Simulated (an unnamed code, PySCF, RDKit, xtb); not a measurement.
**InBH2Cl2: a search for the lowest isomer**

Only the formula InBH2Cl2 is given. Aim: find the structure of lowest free energy at 400 K, then its properties.

The funnel: GFN2-xTB relaxations, single points with a density functional, relaxations at PBE0-D3(BJ)/def2-SVP, harmonic vibrations, and a last energy at a higher level. All values are calculated.

3 further runs of the same task are left out: 3 set aside as unsound or not needed.

## 1. Candidates

A program enumerates the bonding patterns with one Lewis structure each (two rings at most, one unusual centre or charged pair), with their diastereomers. O–O, O–halogen and N–halogen bonds and N–N–N chains are not drawn. That gives 7 candidates.

```tsv
label	SMILES	spin
c175	[BH2][In]([Cl])[Cl]	singlet
c277	Cl[BH][InH][Cl]	singlet
c638	Cl[B+][InH2-][Cl]	singlet
c658	Cl[B](Cl)[InH2]	singlet
c678	[BH+][InH-]([Cl])[Cl]	singlet
c813	Cl[BH2-][In+][Cl]	singlet
c968	Cl[BH-](Cl)[InH+]	singlet
```

Candidates are built by distance geometry, with a force field where one applies, in up to four conformers (letters a to d). 10 starts with atoms placed at random are added, to find patterns that the rules miss.

## 2. Search with GFN2-xTB

All 17 starts are relaxed the same way. One of them, c678a (enumerated, embedded by distance geometry and UFF), in full:

start.xyz reads:

```xyz
6
c678a
B      0.472793     1.740420    -0.053783
Cl    -1.276415    -1.331435    -0.077316
Cl    -2.562425     1.806268     1.794357
In    -0.639540     0.666319     1.092103
H      0.285736     1.669224     0.006183
H      0.438525     0.152098     2.519559
```

On the command line:

```bash
$ xtb start.xyz --gfn 2 --opt
```

Log, shortened:

```text
* xtb version 6.7.1
[...]
          :  # basis functions                  36          :
[...]
          :  # electrons                        22          :
[...]
          :  Hamiltonian                  GFN2-xTB          :
[...]
          :  net charge                          0          :
          :  unpaired electrons                  0          :
[...]
   *** convergence criteria satisfied after 21 iterations ***
[...]
   *** GEOMETRY OPTIMIZATION CONVERGED AFTER 61 ITERATIONS ***
[...]
   *** convergence criteria satisfied after 3 iterations ***
[...]
         ::                     SUMMARY                     ::
         :::::::::::::::::::::::::::::::::::::::::::::::::::::
         :: total energy             -12.644742561160 Eh    ::
         :: gradient norm              0.000841702422 Eh/a0 ::
         :: HOMO-LUMO gap              1.680849318812 eV    ::
         ::.................................................::
         :: SCC energy               -12.676513869547 Eh    ::
         :: -> isotropic ES            0.036015977267 Eh    ::
         :: -> anisotropic ES          0.002618608968 Eh    ::
         :: -> anisotropic XC         -0.001887183938 Eh    ::
         :: -> dispersion             -0.003611937959 Eh    ::
         :: repulsion energy           0.031771308387 Eh    ::
         :: add. restraining           0.000000000000 Eh    ::
         :: total charge              -0.000000000000 e     ::
         :::::::::::::::::::::::::::::::::::::::::::::::::::::
[...]
        11        2.0000           -0.4133455             -11.2477 (HOMO)
        12                         -0.3515754              -9.5669 (LUMO)
[...]
     #   Z          covCN         q      C6AA      α(0)
     1   5 B        2.791     0.258    17.472     6.987
     2  17 Cl       0.786    -0.208   105.574    15.718
     3  17 Cl       0.786    -0.204   105.436    15.708
     4  49 In       2.481     0.188   280.212    32.047
     5   1 H        0.941    -0.017     3.364     2.867
     6   1 H        0.941    -0.017     3.373     2.871
[...]
     #   Z sym  total        # sym  WBO       # sym  WBO       # sym  WBO
 ---------------------------------------------------------------------------
     1   5 B    2.982 --     5 H    0.959     6 H    0.959     4 In   0.670
                             3 Cl   0.198     2 Cl   0.196
     2  17 Cl   1.343 --     4 In   1.070     1 B    0.196
     3  17 Cl   1.348 --     4 In   1.074     1 B    0.198
     4  49 In   2.889 --     3 Cl   1.074     2 Cl   1.070     1 B    0.670
     5   1 H    1.000 --     1 B    0.959
     6   1 H    1.000 --     1 B    0.959
 ---------------------------------------------------------------------------
[...]
molecular dipole:
                 x           y           z       tot (Debye)
 q only:        1.532       0.817      -0.854
   full:        1.461       0.781      -0.813       4.690
molecular quadrupole (traceless):
[...]
          | TOTAL ENERGY              -12.644742561160 Eh   |
          | GRADIENT NORM               0.000841702422 Eh/α |
          | HOMO-LUMO GAP               1.680849318812 eV   |
           -------------------------------------------------
[...]
```

## 3. What the search left

16 of the 17 relaxations converged; 4 ended on a minimum already found. 12 distinct structures remain:

```tsv
label	start	SMILES after	spin	energy (kcal/mol)	note
c101	random and drawn	[BH2]1[Cl][In][Cl]1 ‡	singlet	0.0	
c813a	drawn and random	[BH2][Cl][In][Cl] ‡	singlet	20.3	bonds changed
c707	random	[BH2][Cl].[Cl][In] ‡	singlet	33.8	fell apart
c175a	drawn	[BH2][In]([Cl])[Cl]	singlet	68.0	
c277a	drawn	Cl[BH][InH][Cl]	singlet	85.5	
c358	random	[B][Cl].[Cl][In].[H][H] ‡	singlet	99.9	fell apart
c365	random	[B][Cl][In][Cl].[H][H] ‡	singlet	99.9	fell apart
c318	random	[B][Cl][In][Cl].[H][H] ‡	singlet	101.6	fell apart
c799	random	[BH]1[Cl][In]1.[ClH] ‡	singlet	106.2	loosely bound
c638a	drawn	[Cl][B][InH2][Cl] ‡	singlet	123.9	
c046	random	[B][Cl][In][ClH].[H] ‡	singlet	125.3	fell apart
c107	random	[BH][In][Cl].[ClH] ‡	singlet	133.5	loosely bound
```

‡ marks the bonded skeleton alone, with all bonds drawn single: no Lewis structure was assigned that passes a check against the bond lengths.

## 4. Screening with a density functional

A choice of the minima (the low ones first, few conformers of a pattern, up to a cap) and the lowest that fell apart get a single point at r2SCAN-D4/def2-SVP on the tight-binding geometry, and one at HF/STO-3G for comparison. The lowest singlets are also tried as triplets at the same geometry (label ending in t). The first, c101:

input.yaml reads:

```yaml
crystal:
  periodic: [false, false, false]
  atoms:
    - {symbol: B, position_ang: [-0.576963, 0.427774, -0.675584]}
    - {symbol: Cl, position_ang: [-0.663783, -1.253467, 0.143353]}
    - {symbol: Cl, position_ang: [-0.006849, 1.574619, 0.689437]}
    - {symbol: In, position_ang: [0.132235, -0.355647, 2.526697]}
    - {symbol: H, position_ang: [-1.662392, 0.745482, -1.016613]}
    - {symbol: H, position_ang: [0.246981, 0.399700, -1.521230]}
basis:
  gaussian:
    orbitals: def2-SVP
hamiltonian:
  xc: r2scan
  dispersion: d4
scf:
  lower_state_search: "off"
```

On the command line:

```bash
$ dft run input.yaml --threads 1 --pin off --max-ram 2610MiB --events-out events.jsonl --progress --plain --runs-dir runs
```

Log, shortened:

```text
Warning: RAYON_NUM_THREADS=1 ignored (pool sized by the plan → 1); use --threads N
Functional definition: r2SCAN
  name "r2SCAN"
[...]
976 factors; their error is unknown
[...]
mean field -30922.58695181 eV, -1136.3841103968 hartree, gradient 4.5e-6 eV, S^2 0.000000; 0 other end points of the search recorded, 0 dependent functions left out
reference -30922.58696284 eV, -1136.3841108023 hartree; 31, 31 occupied and 55, 55 virtual orbitals, 976 factors
Total energy: -30922.62925366 eV, -1136.3856649609 hartree
Checks for a lower state left out: stability, starts, cluster_reference, orbital_swaps, neighbouring_geometries, increment
```

It took 5.5 s on 1 thread of AMD EPYC (Zen 3), shared host.

Relative energies in kcal/mol, each column from its lowest structure that stays in one piece:

```tsv
label	SMILES	spin	GFN2-xTB	HF/STO-3G	r2SCAN-D4/def2-SVP
c101	[BH2]1[Cl][In][Cl]1 ‡	singlet	0.0	22.1	0.0
c707	[BH2][Cl].[Cl][In] ‡	singlet	33.8	56.3	19.4
c813a	[BH2][Cl][In][Cl] ‡	singlet	20.3	55.7	20.2
c175a	[BH2][In]([Cl])[Cl]	singlet	68.0	0.0	35.3
c277a	Cl[BH][InH][Cl]	singlet	85.5	39.3	44.5
c101t	[BH2]1[Cl][In][Cl]1 ‡	triplet	–	–	79.5
c813at	[BH2][Cl][In][Cl] ‡	triplet	–	–	95.7
c175at	[BH2][In]([Cl])[Cl]	triplet	–	–	96.6
```

‡ marks the bonded skeleton alone, with all bonds drawn single: no Lewis structure was assigned that passes a check against the bond lengths.

## 5. Refinement at PBE0-D3(BJ)/def2-SVP

3 candidates are relaxed at PBE0-D3(BJ)/def2-SVP (chosen among the lowest in one piece). The first, c101:

input.yaml reads:

```yaml
crystal:
  periodic: [false, false, false]
  atoms:
    - symbol: B
      position_ang: [-0.576963, 0.427774, -0.675584]
    - symbol: Cl
      position_ang: [-0.663783, -1.253467, 0.143353]
    - symbol: Cl
      position_ang: [-0.006849, 1.574619, 0.689437]
    - symbol: In
      position_ang: [0.132235, -0.355647, 2.526697]
    - symbol: H
      position_ang: [-1.662392, 0.745482, -1.016613]
    - symbol: H
      position_ang: [0.246981, 0.399700, -1.521230]
basis:
  gaussian:
    orbitals: def2-SVP
hamiltonian:
  xc: pbe0
  dispersion: d3bj
scf:
  lower_state_search: off
relax:
  f_tol: 0.003
```

On the command line:

```bash
$ dft run input.yaml --threads 1 --pin off --max-ram 2610MiB --events-out events.jsonl --progress --plain --runs-dir runs
```

Log, shortened:

```text
Warning: RAYON_NUM_THREADS=1 ignored (pool sized by the plan → 1); use --threads N
[...]
Functional definition: PBE0
  name "PBE0"
[...]
988 factors; integrals over basis functions are off by at most 2.7e-4 eV
[...]
mean field -30913.54184679 eV, -1136.0517089184 hartree, gradient 5.1e-6 eV, S^2 0.000000; 0 other end points of the search recorded, 0 dependent functions left out
[...]
reference -30913.54187437 eV, -1136.0517099319 hartree; 31, 31 occupied and 55, 55 virtual orbitals, 988 factors
relax step   1: F+E_penalty+E_count = -30913.71464329 eV  Δ(F+E_penalty+E_count) = +0.000e0 eV  max|allowed force component| = 1.117e0 eV/Å  Δτ_max = 0.0000 Å  (13 SCF iters, accepted)
[...]
relax step   5: F+E_penalty+E_count = -30913.81925175 eV  Δ(F+E_penalty+E_count) = -2.958e-3 eV  max|allowed force component| = 5.036e-3 eV/Å  Δτ_max = 0.0298 Å  (18 SCF iters, accepted)
[...]
relax step   6: F+E_penalty+E_count = -30913.81925831 eV  Δ(F+E_penalty+E_count) = -6.562e-6 eV  max|allowed force component| = 4.374e-4 eV/Å  Δτ_max = 0.0012 Å  (12 SCF iters, accepted)
Total energy: -30913.81928611 eV, -1136.0619046253 hartree
Atom 0 at    -0.580819     0.432245    -0.694730 Å, force    -0.000153    -0.000004    -0.000437 eV/Å
Atom 1 at    -0.678619    -1.322275     0.134858 Å, force     0.000059     0.000320    -0.000126 eV/Å
Atom 2 at     0.009679     1.641291     0.707255 Å, force    -0.000053    -0.000226    -0.000174 eV/Å
Atom 3 at     0.136111    -0.360104     2.545335 Å, force    -0.000010     0.000018     0.000053 eV/Å
Atom 4 at    -1.699059     0.752995    -1.010815 Å, force    -0.000258     0.000006     0.000437 eV/Å
Atom 5 at     0.281936     0.394309    -1.535844 Å, force     0.000415    -0.000114     0.000248 eV/Å
Dipole moment:     0.196319    -0.216880     0.886787 e Å
Checks for a lower state left out: stability, starts, cluster_reference, orbital_swaps, neighbouring_geometries, increment
```

Wall time 52 s (1 thread of AMD EPYC (Zen 3), shared host).

Energy change by step (eV): 0.0000, -0.0785, -0.1007, -0.1017, -0.1046, -0.1046.

After the run. Bond lengths: B1–Cl2 1.943 Å, B1–Cl3 1.943 Å, Cl2–In4 2.720 Å, Cl3–In4 2.720 Å, B1–H5 1.206 Å, B1–H6 1.206 Å. Angles: B1–Cl2–In4 92.5°, Cl2–B1–Cl3 105.6°, B1–Cl3–In4 92.5°, Cl2–In4–Cl3 69.4°, Cl2–B1–H5 107.8°, Cl2–B1–H6 107.8°, Cl3–B1–H5 107.8°, Cl3–B1–H6 107.8°, H5–B1–H6 119.3°.

## 6. The relaxed candidates

```tsv
label	spin	r2SCAN-D4/def2-SVP (kcal/mol)	PBE0-D3(BJ)/def2-SVP, relaxed (kcal/mol)	time	note
c101	singlet	0.0	0.0	52 s	
c813a	singlet	20.2	0.0	2 min	same minimum as c101
c175a	singlet	35.3	38.6	50 s
```

c101: Bond lengths: B1–Cl2 1.943 Å, B1–Cl3 1.943 Å, Cl2–In4 2.720 Å, Cl3–In4 2.720 Å, B1–H5 1.206 Å, B1–H6 1.206 Å. Angles: B1–Cl2–In4 92.5°, Cl2–B1–Cl3 105.6°, B1–Cl3–In4 92.5°, Cl2–In4–Cl3 69.4°, Cl2–B1–H5 107.8°, Cl2–B1–H6 107.8°, Cl3–B1–H5 107.8°, Cl3–B1–H6 107.8°, H5–B1–H6 119.3°.

c813a: Bond lengths: B1–Cl2 1.943 Å, B1–Cl3 1.943 Å, Cl2–In4 2.720 Å, Cl3–In4 2.720 Å, B1–H5 1.205 Å, B1–H6 1.206 Å. Angles: B1–Cl2–In4 92.5°, Cl2–B1–Cl3 105.6°, B1–Cl3–In4 92.5°, Cl2–In4–Cl3 69.4°, Cl2–B1–H5 107.8°, Cl2–B1–H6 107.8°, Cl3–B1–H5 107.8°, Cl3–B1–H6 107.8°, H5–B1–H6 119.3°.

c175a: Bond lengths: B1–In4 2.245 Å, Cl2–In4 2.353 Å, Cl3–In4 2.353 Å, B1–H5 1.205 Å, B1–H6 1.205 Å. Angles: B1–In4–Cl2 125.1°, B1–In4–Cl3 124.9°, Cl2–In4–Cl3 110.0°, In4–B1–H5 119.9°, In4–B1–H6 119.8°, H5–B1–H6 120.3°.

## 7. Are they minima? Harmonic frequencies

The lowest few in one piece go on as finalists. Harmonic vibrations at PBE0-D3(BJ)/def2-SVP test each finalist and give the zero-point energy and the thermal terms. The first, c101:

input.yaml reads:

```yaml
crystal:
  periodic: [false, false, false]
  atoms:
    - symbol: B
      position_ang: [-0.580819, 0.432245, -0.694730]
    - symbol: Cl
      position_ang: [-0.678619, -1.322275, 0.134858]
    - symbol: Cl
      position_ang: [0.009679, 1.641291, 0.707255]
    - symbol: In
      position_ang: [0.136111, -0.360104, 2.545335]
    - symbol: H
      position_ang: [-1.699059, 0.752995, -1.010815]
    - symbol: H
      position_ang: [0.281936, 0.394309, -1.535844]
basis:
  gaussian:
    orbitals: def2-SVP
magnetization:
  spin_polarized: false
hamiltonian:
  xc: {name: PBE0}
  dispersion: d3bj
scf:
  lower_state_search: "off"
phonons: {}
```

On the command line:

```bash
$ dft run input.yaml --threads 1 --pin off --max-ram 2610MiB --events-out events.jsonl --progress --plain --runs-dir runs
```

Log, shortened:

```text
Warning: RAYON_NUM_THREADS=1 ignored (pool sized by the plan → 1); use --threads N
Functional definition: PBE0
  name "PBE0"
[...]
989 factors; integrals over basis functions are off by at most 3.2e-4 eV
[...]
mean field -30913.64748874 eV, -1136.0555911885 hartree, gradient 7.7e-6 eV, S^2 0.000000; 0 other end points of the search recorded, 0 dependent functions left out
[...]
reference -30913.64751654 eV, -1136.0555922101 hartree; 31, 31 occupied and 55, 55 virtual orbitals, 989 factors
[...]
989 factors; integrals over basis functions are off by at most 3.3e-4 eV
mean field -30913.64736332 eV, -1136.0555865792 hartree, gradient 1.7e-6 eV, S^2 0.000000; 0 other end points of the search recorded, 0 dependent functions left out
[...]
reference -30913.64739112 eV, -1136.0555876009 hartree; 31, 31 occupied and 55, 55 virtual orbitals, 989 factors
[...]
989 factors; integrals over basis functions are off by at most 3.2e-4 eV
[...]
reference -30913.64748547 eV, -1136.0555910681 hartree; 31, 31 occupied and 55, 55 virtual orbitals, 989 factors
Total energy: -30913.81928331 eV, -1136.0619045225 hartree
Atom 0 at    -0.580819     0.432245    -0.694730 Å, force    -0.000138    -0.000000    -0.000454 eV/Å
Atom 1 at    -0.678619    -1.322275     0.134858 Å, force     0.000057     0.000310    -0.000127 eV/Å
Atom 2 at     0.009679     1.641291     0.707255 Å, force    -0.000051    -0.000219    -0.000170 eV/Å
Atom 3 at     0.136111    -0.360104     2.545335 Å, force    -0.000011     0.000020     0.000048 eV/Å
Atom 4 at    -1.699059     0.752995    -1.010815 Å, force    -0.000259     0.000004     0.000439 eV/Å
Atom 5 at     0.281936     0.394309    -1.535844 Å, force     0.000402    -0.000115     0.000264 eV/Å
Dipole moment:     0.196319    -0.216880     0.886789 e Å
Vibrations: 38.08 161.19 168.11 272.99 517.56 548.99 776.88 874.28 1055.42 1152.32 2581.58 2689.55 cm⁻¹, zero-point energy 0.671804 eV
Checks for a lower state left out: stability, starts, cluster_reference, orbital_swaps, neighbouring_geometries, increment
```

Run time: 4.5 min. Hardware: 1 thread of AMD EPYC (Zen 3), shared host.

## 8. Thermal terms of the finalists

At 400 K and 1 atm, ideal gas, rigid rotor and harmonic oscillator:

```tsv
label	SMILES	spin	point group	lowest mode (cm⁻¹)	zero-point (kcal/mol)	G − E (kcal/mol)
c101	[BH2]1[Cl][In][Cl]1 ‡	singlet	C2v	38	15.5	-13.5
c175a	[BH2][In]([Cl])[Cl]	singlet	C2v	83	13.6	-16.1
```

‡ marks the bonded skeleton alone, with all bonds drawn single: no Lewis structure was assigned that passes a check against the bond lengths.

## 9. Last filter: a higher level

Single points at CCSD(T)/def2-SVP + MP2/def2-TZVPP - MP2/def2-SVP on the refined geometries decide the order.

c101, CCSD(T)/def2-SVP:

input.yaml reads:

```yaml
basis:
  gaussian: {orbitals: def2-SVP}
crystal:
  periodic: [false, false, false]
  atoms:
    - {symbol: B, position_ang: [-0.580819, 0.432245, -0.694730]}
    - {symbol: Cl, position_ang: [-0.678619, -1.322275, 0.134858]}
    - {symbol: Cl, position_ang: [0.009679, 1.641291, 0.707255]}
    - {symbol: In, position_ang: [0.136111, -0.360104, 2.545335]}
    - {symbol: H, position_ang: [-1.699059, 0.752995, -1.010815]}
    - {symbol: H, position_ang: [0.281936, 0.394309, -1.535844]}
total_charge: 0
correlation: {method: ccsd_t, frozen_orbitals: {H: 0, Cl: 5, B: 1, In: 4}}
```

On the command line:

```bash
$ dft run input.yaml --threads 1 --pin off --max-ram 2610MiB --events-out events.jsonl --progress --plain --runs-dir runs
```

Log, shortened:

```text
Warning: RAYON_NUM_THREADS=1 ignored (pool sized by the plan → 1); use --threads N
Functional definition: HF
  name "HF"
[...]
903 factors; integrals over basis functions are off by at most 9.7e-4 eV
[...]
mean field -30853.98900575 eV, -1133.8631823764 hartree, gradient 6.5e-7 eV, S^2 0.000000; 0 other end points of the search recorded, 0 dependent functions left out
15 core orbitals not correlated: weight in the atoms' cores, before any rotation towards them, 1.000 or more for the frozen orbitals, at most 0.000 for the correlated occupied ones
reference -30853.98900575 eV, -1133.8631823764 hartree; 16, 16 occupied and 55, 55 virtual orbitals, 903 factors
second order -11.77970648 eV of doubles, -0.00000000 eV of singles
cycle   1  -12.66770648 eV  change   -8.9e-1 eV  update   8.6e-2
[...]
cycle   8  -13.06994672 eV  change   -2.4e-5 eV  update   3.8e-5
perturbative correction -0.34643723 eV, -0.0127313335 hartree
Total energy: -30867.40538970 eV, -1134.3562253926 hartree
```

It took 19 s on 1 thread of AMD EPYC (Zen 3), shared host.

## 10. c101 at MP2/def2-TZVPP

input.yaml, as its differences from that of step 9:

```diff
@@ -1,3 +1 @@
-basis:
-  gaussian: {orbitals: def2-SVP}
 crystal:
@@ -11,3 +9,7 @@
     - {symbol: H, position_ang: [0.281936, 0.394309, -1.535844]}
-total_charge: 0
-correlation: {method: ccsd_t, frozen_orbitals: {H: 0, Cl: 5, B: 1, In: 4}}
+basis:
+  gaussian:
+    orbitals: def2-TZVPP
+correlation:
+  method: mp2
+  frozen_orbitals: {H: 0, Cl: 5, B: 1, In: 4}
```

On the command line:

```bash
$ dft run input.yaml --threads 1 --pin off --max-ram 2610MiB --events-out events.jsonl --progress --plain --runs-dir runs
```

Log:

```text
Warning: RAYON_NUM_THREADS=1 ignored (pool sized by the plan → 1); use --threads N
Functional definition: HF
  name "HF"
  exchange = exact_x
  correlation = 0
1333 factors; integrals over basis functions are off by at most 1.2e-3 eV
mean field evaluation 1: about -30862.0582 eV, gradient 1.5e1 eV
mean field evaluation 2: about -30862.1970 eV, gradient 1.5e1 eV
mean field evaluation 4: about -30863.2620 eV, gradient 2.0e0 eV
mean field evaluation 8: about -30863.2853 eV, gradient 1.5e-1 eV
mean field -30863.28543473 eV, -1134.2048198401 hartree, gradient 1.2e-6 eV, S^2 0.000000; 0 other end points of the search recorded, 0 dependent functions left out
15 core orbitals not correlated: weight in the atoms' cores, before any rotation towards them, 1.000 or more for the frozen orbitals, at most 0.000 for the correlated occupied ones
reference -30863.28543473 eV, -1134.2048198401 hartree; 16, 16 occupied and 162, 162 virtual orbitals, 1333 factors
second order -21.06498817 eV of doubles, -0.00000000 eV of singles
Total energy: -30884.35042290 eV, -1134.9789438769 hartree
```

It took 22 s on 1 thread of AMD EPYC (Zen 3), shared host.

## 11. c175a at CCSD(T)/def2-SVP

input.yaml reads:

```yaml
crystal:
  periodic: [false, false, false]
  atoms:
    - {symbol: B, position_ang: [0.570485, 1.578793, 0.867791]}
    - {symbol: Cl, position_ang: [-2.099481, -0.876375, -1.001340]}
    - {symbol: Cl, position_ang: [-2.662387, -0.068120, 2.725347]}
    - {symbol: In, position_ang: [-1.272633, 0.297634, 0.862184]}
    - {symbol: H, position_ang: [0.486971, 2.751264, 0.604174]}
    - {symbol: H, position_ang: [1.638794, 1.090858, 1.135831]}
basis:
  gaussian: {orbitals: def2-SVP}
total_charge: 0
correlation: {method: ccsd_t, frozen_orbitals: {H: 0, Cl: 5, B: 1, In: 4}}
```

On the command line:

```bash
$ dft run input.yaml --threads 1 --pin off --max-ram 2610MiB --events-out events.jsonl --progress --plain --runs-dir runs
```

Log, shortened:

```text
Warning: RAYON_NUM_THREADS=1 ignored (pool sized by the plan → 1); use --threads N
Functional definition: HF
  name "HF"
[...]
905 factors; integrals over basis functions are off by at most 8.6e-4 eV
[...]
mean field -30853.01754071 eV, -1133.8274816948 hartree, gradient 1.2e-6 eV, S^2 0.000000; 0 other end points of the search recorded, 0 dependent functions left out
15 core orbitals not correlated: weight in the atoms' cores, before any rotation towards them, 1.000 or more for the frozen orbitals, at most 0.000 for the correlated occupied ones
reference -30853.01754071 eV, -1133.8274816948 hartree; 16, 16 occupied and 55, 55 virtual orbitals, 905 factors
second order -11.34536505 eV of doubles, -0.00000000 eV of singles
cycle   1  -12.25842941 eV  change   -9.1e-1 eV  update   8.1e-2
[...]
cycle   9  -12.62564768 eV  change   -1.7e-5 eV  update   2.6e-5
perturbative correction -0.30481724 eV, -0.0112018269 hartree
Total energy: -30865.94800563 eV, -1134.3026675160 hartree
```

It took 20 s on 1 thread of AMD EPYC (Zen 3), shared host.

(Continued in part 2 of 2.)
